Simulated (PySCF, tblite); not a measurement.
# C₆H₁₄AsB: infrared bands, NMR shifts, electronic excitations and core binding energies in gas and solvents, part 2 of 3

tblite 0.8.0 and PySCF 2.14.0. Atoms count from 0. The steps go on from the part before.

## Step 6: Ultraviolet spectrum: CAM-B3LYP/def2-SVPD

The job: settings as JSON, then the geometry in Å.

```
{"job": {"kind": "uv", "xc": "CAM-B3LYP", "basis": "def2-SVPD", "ip": true}, "charge": 0, "multiplicity": 1}
C      2.608983    -1.149081     0.322912
B      1.442272    -0.177790    -0.102067
C      1.774734     1.288804    -0.587704
C     -0.036454    -0.671759    -0.047527
C     -1.138726    -0.027181    -0.887854
C     -2.433065     0.059647    -0.084493
C     -2.098318     0.715904     1.246697
As    -0.409035    -0.099029     1.887626
H      3.358027    -0.654454     0.962095
H      2.283924    -2.083769     0.804542
H      3.147353    -1.429236    -0.602798
H      1.048713     2.038271    -0.231941
H      2.786447     1.630154    -0.324412
H      1.698681     1.303770    -1.691435
H     -0.127903    -1.768081    -0.030468
H     -1.283453    -0.595703    -1.821586
H     -0.838591     0.990885    -1.189284
H     -3.215121     0.616773    -0.628907
H     -2.827817    -0.955923     0.093614
H     -1.903111     1.793231     1.121770
H     -2.881136     0.606342     2.011907
H     -1.034413    -1.437046     2.277690
```

With the program's defaults for keys left out, this is: TDDFT CAM-B3LYP/def2-SVPD, vertical, gas phase, core orbitals frozen in the response.

Standard output:

```text
coarse grid: 78200 points
cycle   1  E = -2497.2580518800  dE =  6.847e-02  |g| = 4.578e-01  |ddm| = 8.142e+00
cycle   2  E = -2497.2748454453  dE = -1.679e-02  |g| = 3.972e-01  |ddm| = 1.411e+00
cycle   3  E = -2497.3103796375  dE = -3.553e-02  |g| = 4.898e-02  |ddm| = 7.493e-01
cycle   4  E = -2497.3108944913  dE = -5.149e-04  |g| = 2.822e-02  |ddm| = 1.636e-01
cycle   5  E = -2497.3111117724  dE = -2.173e-04  |g| = 3.831e-03  |ddm| = 5.695e-02
cycle   6  E = -2497.3111163441  dE = -4.572e-06  |g| = 7.382e-04  |ddm| = 1.147e-02
final grid: 166744 points
cycle   7  E = -2497.3111010972  dE = -2.503e-07  |g| = 5.957e-04  |ddm| = 1.298e-02
cycle   8  E = -2497.3111011145  dE = -1.727e-08  |g| = 6.028e-04  |ddm| = 2.859e-03
cycle   9  E = -2497.3111011990  dE = -8.449e-08  |g| = 5.045e-05  |ddm| = 1.238e-03
cycle  10  E = -2497.3111011999  dE = -9.136e-10  |g| = 2.136e-05  |ddm| = 1.970e-04
converged SCF energy = -2497.3111011999

Static polarisability (au): isotropic 114.995, principal 100.695 113.945 130.347

Singlet excitations
state   eV       nm        f      main configurations
  1   5.8708    211.2   0.03795   H->L+1 0.62, H->L 0.34
  2   6.1694    201.0   0.03439   H->L 0.24, H->L+1 0.23, H->L+2 0.20
  3   6.2840    197.3   0.02417   H->L+2 0.63, H->L 0.14, H->L+3 0.09
  4   6.4663    191.7   0.10696   H-1->L+1 0.35, H-1->L 0.23, H-1->L+2 0.15
  5   6.8100    182.1   0.00020   H-2->L+1 0.36, H-2->L 0.34, H-2->L+2 0.17
  6   7.1149    174.3   0.03450   H-1->L+2 0.23, H-1->L 0.20, H->L+3 0.12
  7   7.2005    172.2   0.01719   H-1->L+1 0.41, H-1->L 0.24, H-1->L+3 0.09
  8   7.3565    168.5   0.13264   H-1->L+2 0.32, H->L+3 0.26
  9   7.5409    164.4   0.00348   H->L+5 0.49, H->L+3 0.18
 10   7.7340    160.3   0.02702   H->L+4 0.34, H-3->L 0.14, H-3->L+1 0.11

Triplet excitations (Tamm-Dancoff, eV): 5.0447 5.3348 5.7347 5.9395
Vertical ionisation energy (delta-SCF) = 8.9062 eV
```

Wall time 2.8 min (1 thread of AMD EPYC 9R45, shared host); peak memory 1.7 GiB.

Frontier orbitals and where they lie:

```csv
orbital,eV,atoms
HOMO−3,-9.98,"C6 21 %, As7 20 %, C3 13 %"
HOMO−2,-9.86,"C0 22 %, B1 22 %, C2 20 %"
HOMO−1,-9.19,"C3 30 %, B1 17 %, As7 16 %"
HOMO,-8.19,"As7 58 %, C3 11 %, C6 8 %"
LUMO,0.90,"B1 33 %, As7 15 %, C0 7 %"
LUMO+1,0.93,"B1 21 %, As7 18 %, H21 14 %"
LUMO+2,1.17,"As7 19 %, C6 14 %, B1 10 %"
```

With each of the 10 states as a Gaussian band of 0.4 eV half-width at 1/e, the curve within the window shown has maxima at 194 nm (ε 6,500), 169 nm (ε 7,600) L/(mol cm). Beyond the last state computed it falls off for lack of states. The curve at chosen wavelengths:

(nm, ε (L/mol/cm)): (154, 975), (157, 2062), (160, 3663), (164, 6090), (167, 7328), (170, 7490), (173, 6650), (176, 5412), (180, 4324), (183, 4359), (186, 4976), (189, 5769), (192, 6344), (196, 6433), (199, 6021), (202, 5357), (205, 4592), (208, 3827), (212, 2888), (215, 2265), (218, 1719), (221, 1258), (224, 884), (228, 518), (231, 330), (234, 202)

Leading natural transition orbitals of singlet state 8: the hole lies on C3 25 %; H21 17 %; As7 17 %; the particle on As7 32 %; H21 12 %; C6 9 %.

Leading natural transition orbitals of singlet state 1: the hole lies on As7 60 %; C3 10 %; H21 9 %; the particle on B1 28 %; As7 21 %; H21 18 %.

Further results of this job:

```csv
property,computed
dipole moment (D),1.38
polarisability (Å³),17.04
HOMO–LUMO gap (eV),9.09
−ε(HOMO) (eV),8.19
```

## Step 7: Shielding tensors: CAM-B3LYP/pcSseg-1

The job, as its differences from that of step 6:

```diff
@@ -1,2 +1,2 @@
-{"job": {"kind": "uv", "xc": "CAM-B3LYP", "basis": "def2-SVPD", "ip": true}, "charge": 0, "multiplicity": 1}
+{"job": {"kind": "nmr", "xc": "CAM-B3LYP", "basis": "pcSseg-1", "pop": false}, "charge": 0, "multiplicity": 1}
 C      2.608983    -1.149081     0.322912
```

Level: GIAO CAM-B3LYP/pcSseg-1 NMR shielding, non-relativistic, gas phase.

Standard output:

```text
coarse grid: 78200 points
cycle   1  E = -2497.4351392603  dE =  3.596e-02  |g| = 8.143e-01  |ddm| = 4.154e+00
cycle   2  E = -2497.4519618116  dE = -1.682e-02  |g| = 6.268e-01  |ddm| = 8.027e-01
cycle   3  E = -2497.5009474807  dE = -4.899e-02  |g| = 9.583e-02  |ddm| = 4.924e-01
cycle   4  E = -2497.5024950305  dE = -1.548e-03  |g| = 2.893e-02  |ddm| = 1.081e-01
cycle   5  E = -2497.5027126242  dE = -2.176e-04  |g| = 6.146e-03  |ddm| = 2.986e-02
cycle   6  E = -2497.5027228320  dE = -1.021e-05  |g| = 1.342e-03  |ddm| = 8.861e-03
cycle   7  E = -2497.5027233564  dE = -5.244e-07  |g| = 4.405e-04  |ddm| = 2.620e-03
final grid: 166744 points
cycle   8  E = -2497.5027113956  dE = -5.557e-08  |g| = 4.287e-04  |ddm| = 1.929e-03
cycle   9  E = -2497.5027113907  dE =  4.881e-09  |g| = 4.597e-04  |ddm| = 8.548e-04
cycle  10  E = -2497.5027114371  dE = -4.641e-08  |g| = 3.043e-05  |ddm| = 4.195e-04
cycle  11  E = -2497.5027114374  dE = -2.578e-10  |g| = 1.051e-05  |ddm| = 4.073e-05
converged SCF energy = -2497.5027114374

GIAO shielding tensors (ppm)
atom      isotropic    diamagn.    paramagn.     s11        s22        s33       span
  0 C      167.416     250.132     -82.717    153.815    164.303    184.130     30.315
  1 B       21.343     186.204    -164.861    -31.912    -23.902    119.844    151.756
  2 C      173.867     251.153     -77.286    161.251    178.794    181.555     20.303
  3 C      137.810     251.420    -113.610     87.643    156.017    169.771     82.128
  4 C      148.089     245.368     -97.280    121.057    158.398    164.812     43.754
  5 C      142.526     247.476    -104.950    111.155    151.744    164.681     53.526
  6 C      156.380     250.226     -93.847    132.326    160.371    176.442     44.116
  7 As    1429.837    2876.209   -1446.372   1119.755   1502.594   1667.160    547.405
  8 H       30.315      28.913       1.401     27.209     28.232     35.503      8.294
  9 H       30.742      31.154      -0.412     26.547     30.996     34.682      8.135
 10 H       30.663      28.406       2.257     27.134     28.249     36.606      9.472
 11 H       30.679      32.093      -1.414     25.973     32.430     33.633      7.659
 12 H       30.545      29.514       1.032     26.603     28.683     36.350      9.747
 13 H       31.007      30.177       0.829     26.010     29.960     37.051     11.040
 14 H       28.699      34.229      -5.530     24.304     26.673     35.120     10.815
 15 H       29.395      30.782      -1.387     24.013     27.262     36.911     12.898
 16 H       30.041      32.804      -2.762     24.293     29.675     36.156     11.863
 17 H       29.124      28.774       0.350     23.427     26.418     37.527     14.099
 18 H       29.800      30.941      -1.140     25.591     27.034     36.776     11.185
 19 H       30.340      31.018      -0.679     25.041     27.533     38.445     13.404
 20 H       29.591      29.290       0.301     24.040     26.653     38.079     14.039
 21 H       28.024      31.701      -3.677     21.285     23.739     39.048     17.762
```

Wall time 35 s (1 thread of AMD EPYC 9R45, shared host); peak memory 1.3 GiB.

Key values: δ C3 44.6, C5 39.9, C4 34.4, C6 26.1, H21 3.30, H14 2.63 ppm.

## Step 8: Core-electron binding energies: SCAN, X2C

The job, as its differences from that of step 7:

```diff
@@ -1,2 +1,2 @@
-{"job": {"kind": "nmr", "xc": "CAM-B3LYP", "basis": "pcSseg-1", "pop": false}, "charge": 0, "multiplicity": 1}
+{"job": {"kind": "xps"}, "charge": 0, "multiplicity": 1}
 C      2.608983    -1.149081     0.322912
```

Method: delta-SCF UKS SCAN, pcX-2 on the ionised atom, pcseg-1 elsewhere, spin-free X2C.

Standard output:

```text
ground state, core basis on atom 0 (C), 226 functions
  cycle   1  E = -2517.12620504  |g| = 7.10e-01
  cycle   2  E = -2516.96035373  |g| = 1.02e+00
  cycle   3  E = -2517.26049878  |g| = 1.41e-01
  cycle   4  E = -2517.26617221  |g| = 5.11e-02
  cycle   5  E = -2517.26684516  |g| = 1.43e-02
  cycle   6  E = -2517.26689642  |g| = 5.82e-03
  cycle   7  E = -2517.26690212  |g| = 1.99e-03
  cycle   8  E = -2517.26690605  |g| = 7.05e-04
  cycle   9  E = -2517.26690454  |g| = 8.90e-05
  E(ground) = -2517.18439967 Eh
hole in C 1s of atom 0
  cycle   1  E = -2506.05927782  |g| = 1.50e+00
  cycle   2  E = -2505.49924161  |g| = 1.71e+00
  cycle   3  E = -2506.57246099  |g| = 3.35e-01
  cycle   4  E = -2506.60368472  |g| = 1.87e-01
  cycle   5  E = -2506.62338418  |g| = 4.84e-02
  cycle   6  E = -2506.62442407  |g| = 1.71e-02
  cycle   7  E = -2506.62457343  |g| = 6.64e-03
  cycle   8  E = -2506.62459494  |g| = 2.64e-03
  cycle   9  E = -2506.62460136  |g| = 1.13e-03
  cycle  10  E = -2506.62460050  |g| = 5.74e-04
  cycle  11  E = -2506.62460122  |g| = 2.24e-04
  E(ion) = -2506.54085147 Eh   <S^2> = 0.7666   hole on atom = 1.000   binding energy = 289.626 eV
ground state, core basis on atom 1 (B), 226 functions
  cycle   1  E = -2517.26124872  |g| = 4.91e-02
  cycle   2  E = -2517.26111449  |g| = 3.17e-02
  cycle   3  E = -2517.26131052  |g| = 1.84e-02
  cycle   4  E = -2517.26140813  |g| = 4.77e-03
  cycle   5  E = -2517.26141588  |g| = 6.95e-04
  cycle   6  E = -2517.26141372  |g| = 2.04e-04
  E(ground) = -2517.18016380 Eh
hole in B 1s of atom 1
  cycle   1  E = -2509.67431351  |g| = 1.18e+00
  cycle   2  E = -2507.68076755  |g| = 2.07e+00
  cycle   3  E = -2509.92445093  |g| = 5.04e-01
  cycle   4  E = -2510.05263650  |g| = 2.76e-01
  cycle   5  E = -2510.09516359  |g| = 9.56e-02
  cycle   6  E = -2510.09967683  |g| = 3.50e-02
  cycle   7  E = -2510.10036141  |g| = 1.29e-02
  cycle   8  E = -2510.10045814  |g| = 6.06e-03
  cycle   9  E = -2510.10048404  |g| = 3.23e-03
  cycle  10  E = -2510.10049384  |g| = 1.48e-03
  cycle  11  E = -2510.10049840  |g| = 8.34e-04
  cycle  12  E = -2510.10049784  |g| = 2.42e-04
  E(ion) = -2510.01998861 Eh   <S^2> = 0.7888   hole on atom = 1.000   binding energy = 194.838 eV
ground state, core basis on atom 3 (C), 226 functions
  cycle   1  E = -2517.26881470  |g| = 5.73e-02
  cycle   2  E = -2517.26877801  |g| = 1.90e-02
  cycle   3  E = -2517.26870605  |g| = 2.42e-02
  cycle   4  E = -2517.26886966  |g| = 3.76e-03
  cycle   5  E = -2517.26887298  |g| = 4.93e-04
  E(ground) = -2517.18626089 Eh
hole in C 1s of atom 3
  cycle   1  E = -2506.03565249  |g| = 1.52e+00
  cycle   2  E = -2504.80805515  |g| = 2.13e+00
  cycle   3  E = -2506.54181326  |g| = 4.28e-01
  cycle   4  E = -2506.61115372  |g| = 1.95e-01
  cycle   5  E = -2506.63117322  |g| = 6.90e-02
  cycle   6  E = -2506.63348359  |g| = 1.85e-02
  cycle   7  E = -2506.63366442  |g| = 7.87e-03
  cycle   8  E = -2506.63370412  |g| = 2.30e-03
  cycle   9  E = -2506.63370729  |g| = 1.13e-03
  cycle  10  E = -2506.63370909  |g| = 5.60e-04
  cycle  11  E = -2506.63370948  |g| = 1.50e-04
  E(ion) = -2506.54956048 Eh   <S^2> = 0.7745   hole on atom = 1.000   binding energy = 289.439 eV
ground state, core basis on atom 4 (C), 226 functions
  cycle   1  E = -2517.26849739  |g| = 5.80e-02
  cycle   2  E = -2517.26841390  |g| = 2.44e-02
  cycle   3  E = -2517.26836660  |g| = 2.73e-02
  cycle   4  E = -2517.26856810  |g| = 4.56e-03
  cycle   5  E = -2517.26857184  |g| = 3.39e-04
  E(ground) = -2517.18598275 Eh
hole in C 1s of atom 4
  cycle   1  E = -2506.02309945  |g| = 1.52e+00
  cycle   2  E = -2505.07530953  |g| = 1.99e+00
  cycle   3  E = -2506.52960417  |g| = 3.82e-01
  cycle   4  E = -2506.57406349  |g| = 2.08e-01
  cycle   5  E = -2506.59628838  |g| = 7.00e-02
  cycle   6  E = -2506.59853577  |g| = 1.69e-02
  cycle   7  E = -2506.59868134  |g| = 8.12e-03
  cycle   8  E = -2506.59872185  |g| = 3.36e-03
  cycle   9  E = -2506.59872945  |g| = 1.64e-03
  cycle  10  E = -2506.59873192  |g| = 7.99e-04
  cycle  11  E = -2506.59873332  |g| = 2.51e-04
  E(ion) = -2506.51524461 Eh   <S^2> = 0.7705   hole on atom = 1.000   binding energy = 290.366 eV
ground state, core basis on atom 5 (C), 226 functions
  cycle   1  E = -2517.26890639  |g| = 5.86e-02
  cycle   2  E = -2517.26885308  |g| = 2.46e-02
  cycle   3  E = -2517.26888714  |g| = 2.12e-02
  cycle   4  E = -2517.26899585  |g| = 2.20e-03
  cycle   5  E = -2517.26900021  |g| = 5.02e-04
  cycle   6  E = -2517.26900111  |g| = 7.74e-05
  E(ground) = -2517.18630997 Eh
hole in C 1s of atom 5
  cycle   1  E = -2506.02065163  |g| = 1.51e+00
  cycle   2  E = -2505.04775621  |g| = 2.01e+00
  cycle   3  E = -2506.52481329  |g| = 3.80e-01
  cycle   4  E = -2506.56980432  |g| = 2.06e-01
  cycle   5  E = -2506.59267461  |g| = 6.69e-02
  cycle   6  E = -2506.59472244  |g| = 1.68e-02
  cycle   7  E = -2506.59484770  |g| = 9.78e-03
  cycle   8  E = -2506.59490511  |g| = 3.25e-03
  cycle   9  E = -2506.59491112  |g| = 1.65e-03
  cycle  10  E = -2506.59491311  |g| = 7.74e-04
  cycle  11  E = -2506.59491421  |g| = 1.69e-04
  E(ion) = -2506.51129333 Eh   <S^2> = 0.7700   hole on atom = 1.000   binding energy = 290.482 eV
ground state, core basis on atom 6 (C), 226 functions
  cycle   1  E = -2517.27015911  |g| = 5.82e-02
  cycle   2  E = -2517.27011103  |g| = 2.32e-02
  cycle   3  E = -2517.27012580  |g| = 2.17e-02
  cycle   4  E = -2517.27024250  |g| = 2.97e-03
  cycle   5  E = -2517.27024443  |g| = 5.29e-04
  cycle   6  E = -2517.27024430  |g| = 9.28e-05
  E(ground) = -2517.18709663 Eh
hole in C 1s of atom 6
  cycle   1  E = -2506.01494195  |g| = 1.52e+00
  cycle   2  E = -2505.01722462  |g| = 2.01e+00
  cycle   3  E = -2506.53371747  |g| = 3.86e-01
  cycle   4  E = -2506.58606336  |g| = 1.78e-01
  cycle   5  E = -2506.60176269  |g| = 8.00e-02
  cycle   6  E = -2506.60511488  |g| = 1.77e-02
  cycle   7  E = -2506.60528670  |g| = 7.23e-03
  cycle   8  E = -2506.60531990  |g| = 2.55e-03
  cycle   9  E = -2506.60532589  |g| = 1.09e-03
  cycle  10  E = -2506.60532602  |g| = 4.88e-04
  E(ion) = -2506.52127339 Eh   <S^2> = 0.7722   hole on atom = 1.000   binding energy = 290.232 eV
```

Wall time 71 s (1 thread of AMD EPYC 9R45, shared host); peak memory 0.69 GiB.

The holes in one table. −ε is the ground-state orbital energy:

```csv
hole,stands for,environment,ΔSCF (eV),−ε (eV),⟨S²⟩
C1s on C0,"C0, C2",methyl carbon bonded to B,289.63,272.6,0.767
B1s on B1,B1,boron bonded to 3 C,194.84,179.5,0.789
C1s on C3,C3,sp3 CH bonded to As and B,289.44,273.3,0.775
C1s on C4,C4,sp3 CH2 in a ring,290.37,273.7,0.770
C1s on C5,C5,sp3 CH2 in a ring,290.48,273.7,0.770
C1s on C6,C6,sp3 CH2 bonded to As,290.23,273.9,0.772
```

Each hole run stands for the others of its class of like atoms.

## Step 9: NMR shieldings: PBE0/pcSseg-1 in acetonitrile

The job, as its differences from that of step 8:

```diff
@@ -1,2 +1,2 @@
-{"job": {"kind": "xps"}, "charge": 0, "multiplicity": 1}
+{"job": {"kind": "nmr", "xc": "PBE0", "basis": "pcSseg-1", "solvent": "acetonitrile", "pop": true}, "charge": 0, "multiplicity": 1}
 C      2.608983    -1.149081     0.322912
```

Method: GIAO PBE0/pcSseg-1 NMR shielding, non-relativistic, IEF-PCM acetonitrile.

Standard output:

```text
coarse grid: 78200 points
cycle   1  E = -2496.8522087742  dE = -2.166e-01  |g| = 8.560e-01  |ddm| = 4.201e+00
cycle   2  E = -2496.8215811564  dE =  3.063e-02  |g| = 8.116e-01  |ddm| = 1.148e+00
cycle   3  E = -2496.9389547159  dE = -1.174e-01  |g| = 1.293e-01  |ddm| = 7.618e-01
cycle   4  E = -2496.9426625344  dE = -3.708e-03  |g| = 4.515e-02  |ddm| = 1.543e-01
cycle   5  E = -2496.9431734880  dE = -5.110e-04  |g| = 6.040e-03  |ddm| = 4.149e-02
cycle   6  E = -2496.9431832869  dE = -9.799e-06  |g| = 1.234e-03  |ddm| = 8.599e-03
final grid: 166744 points
cycle   7  E = -2496.9432007265  dE =  5.708e-08  |g| = 1.526e-03  |ddm| = 4.299e-03
cycle   8  E = -2496.9432002616  dE =  4.649e-07  |g| = 2.094e-03  |ddm| = 3.440e-03
cycle   9  E = -2496.9432013446  dE = -1.083e-06  |g| = 1.099e-04  |ddm| = 1.847e-03
cycle  10  E = -2496.9432013477  dE = -3.143e-09  |g| = 3.220e-05  |ddm| = 1.754e-04
cycle  11  E = -2496.9432013479  dE = -1.924e-10  |g| = 3.624e-06  |ddm| = 3.118e-05
converged SCF energy = -2496.9432013479

GIAO shielding tensors (ppm)
atom      isotropic    diamagn.    paramagn.     s11        s22        s33       span
  0 C      169.898     252.119     -82.222    156.057    167.438    186.198     30.141
  1 B       26.339     186.344    -160.006    -24.932    -17.316    121.265    146.197
  2 C      176.428     252.867     -76.439    163.466    181.675    184.143     20.678
  3 C      137.942     251.322    -113.380     85.770    158.927    169.128     83.358
  4 C      149.883     246.116     -96.232    121.852    161.139    166.659     44.807
  5 C      144.429     248.731    -104.301    111.960    154.443    166.885     54.925
  6 C      157.592     250.749     -93.157    131.507    163.466    177.803     46.296
  7 As    1478.522    2877.090   -1398.568   1166.296   1547.636   1721.635    555.339
  8 H       30.312      29.134       1.178     27.186     28.172     35.579      8.394
  9 H       30.646      31.259      -0.613     26.405     30.869     34.666      8.261
 10 H       30.493      28.566       1.927     26.904     27.921     36.654      9.750
 11 H       30.503      31.939      -1.436     25.677     32.249     33.581      7.903
 12 H       30.574      29.681       0.893     26.629     28.668     36.425      9.796
 13 H       30.825      30.166       0.658     25.703     29.652     37.118     11.415
 14 H       28.366      33.969      -5.603     23.885     26.281     34.932     11.047
 15 H       29.211      30.731      -1.520     23.679     27.019     36.935     13.256
 16 H       29.829      32.432      -2.603     23.990     29.450     36.049     12.059
 17 H       28.918      28.821       0.097     23.076     26.120     37.558     14.483
 18 H       29.625      30.937      -1.312     25.340     26.812     36.723     11.382
 19 H       30.027      30.605      -0.578     24.549     27.170     38.362     13.813
 20 H       29.288      29.274       0.014     23.468     26.339     38.058     14.590
 21 H       27.797      31.561      -3.764     20.955     23.301     39.136     18.182
```

It took 27 s on 1 thread of AMD EPYC 9R45, shared host; peak memory 1.4 GiB.

In short: δ C3 47.5, C5 41.0, C4 35.6, C6 27.9, H21 3.44, H14 2.87 ppm.

(Part 2 of 3 ends here.)
